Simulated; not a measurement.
**AlHOF₂ + H₂: a complex and its separated parts**

Aim: how far the complex at one end of a reaction step lies below its separated, relaxed parts, level by level.

The runs use an electronic-structure code, Gaussian basis; PBE0-D4/def2-TZVP structures, single points in def2-TZVPP, no counterpoise correction.

Levels: SPW92, PBE-D4, BLYP-D4, r2SCAN-D4, B97M-V, PBE0-D4, B3LYP-D4, r2SCAN0-D4, BHLYP-D4, CAM-B3LYP-D4, wB97X-V, wB97M-V, B2PLYP, PBE-QIDH, RPA on PBE, Hartree-Fock, MP2, CCSD, CCSD(T).

Cores are frozen in the correlated methods. B3LYP uses VWN-RPA correlation. B2PLYP carries no dispersion term here.

## (1) Starting geometry

The complex: 7 atoms, charge 0, spin multiplicity 1.

Atoms are counted from 1 here; the program's logs count them from 0.

Bond lengths: Al1–F3 1.638 Å, Al1–F4 1.643 Å, Al1–O6 1.681 Å, H2–H5 0.757 Å, O6–H7 0.955 Å. Angles: F3–Al1–F4 118.2°, F3–Al1–O6 119.0°, F4–Al1–O6 122.0°, Al1–O6–H7 123.7°.

As a file:

```xyz
7
charge 0, multiplicity 1
Al   -0.5616    0.2322   -0.1732
H     0.4678   -1.7089   -0.0458
F    -1.0458   -0.2077   -1.6749
F    -1.4706   -0.2502    1.1073
H     1.0476   -1.2243   -0.0093
O     0.6692    1.3657   -0.0141
H     0.8935    1.7932    0.8101
```

Its parts: AlHOF₂ holds atoms 1, 3, 4, 6, 7; H₂ holds atoms 2, 5. Each part counts its atoms afresh in its own runs.

## (2) Relaxing AlHOF₂ alone

File relax-a/in.yaml:

```yaml
crystal:
  periodic: [false, false, false]
  atoms:
    - {symbol: Al, position_ang: [-0.561607, 0.232181, -0.173225]}
    - {symbol: F, position_ang: [-1.045759, -0.207719, -1.674950]}
    - {symbol: F, position_ang: [-1.470594, -0.250228, 1.107311]}
    - {symbol: O, position_ang: [0.669245, 1.365710, -0.014143]}
    - {symbol: H, position_ang: [0.893461, 1.793233, 0.810055]}
basis:
  gaussian: {orbitals: def2-TZVP}
hamiltonian: {xc: pbe0, dispersion: d4}
relax: {f_tol: 0.005, max_steps: 200}
```

The command line of these runs was not kept.

After this run come: Relaxing H₂ alone; wB97M-V/def2-TZVPP; CCSD(T)/def2-TZVPP; Vibrations of AlHOF₂; Vibrations of H₂.

Q: Predict the outcome of this session. Wanted: complex less parts, CCSD(T)/def2-TZVPP; with zero-point energy; largest T1 diagnostic.

**Answer**, as computed:

| quantity | value |
| --- | --- |
| complex less parts, CCSD(T)/def2-TZVPP | -0.133 eV |
| with zero-point energy | -0.032 eV |
| largest T1 diagnostic | 0.013 |

In words: At CCSD(T) the complex lies 0.133 eV below its parts. Among the functionals B3LYP-D4 lands nearest to CCSD(T) (+0.007 eV) and SPW92 farthest (-0.196 eV). By rung, the mean size of the error is: LDA 0.196, GGA 0.037, meta-GGA 0.027, hybrid 0.032, range-separated hybrid 0.028, double hybrid 0.026 eV. PBE-D4 gives a relative energy 0.037 eV too low, inside chemical accuracy (1 kcal/mol, 0.043 eV). No counterpoise was applied, and triple zeta lacks some correlation, so the CCSD(T) reference has a basis error of its own, and close matches with it are partly luck.

Cost: 56 of the runs behind this (inputs of 2 to 7 atoms) took 0.15 to 79 s of wall time each (median 2.1 s), on 2 threads (processor not recorded). For example: BLYP-D4/def2-TZVPP (3 runs), 0.15 to 2 s each; B3LYP-D4/def2-TZVPP (3 runs), 0.2 to 2.8 s each; BHLYP-D4/def2-TZVPP (3 runs), 0.15 to 2.9 s each; B97M-V/def2-TZVPP (3 runs), 0.3 to 8 s each; wB97M-V/def2-TZVPP (3 runs), 0.3 to 7.5 s each; PBE0-D4/def2-TZVP vibrational analysis (3 runs), 0.3 to 79 s each. This isn't a like-for-like benchmark. The program was a development build.
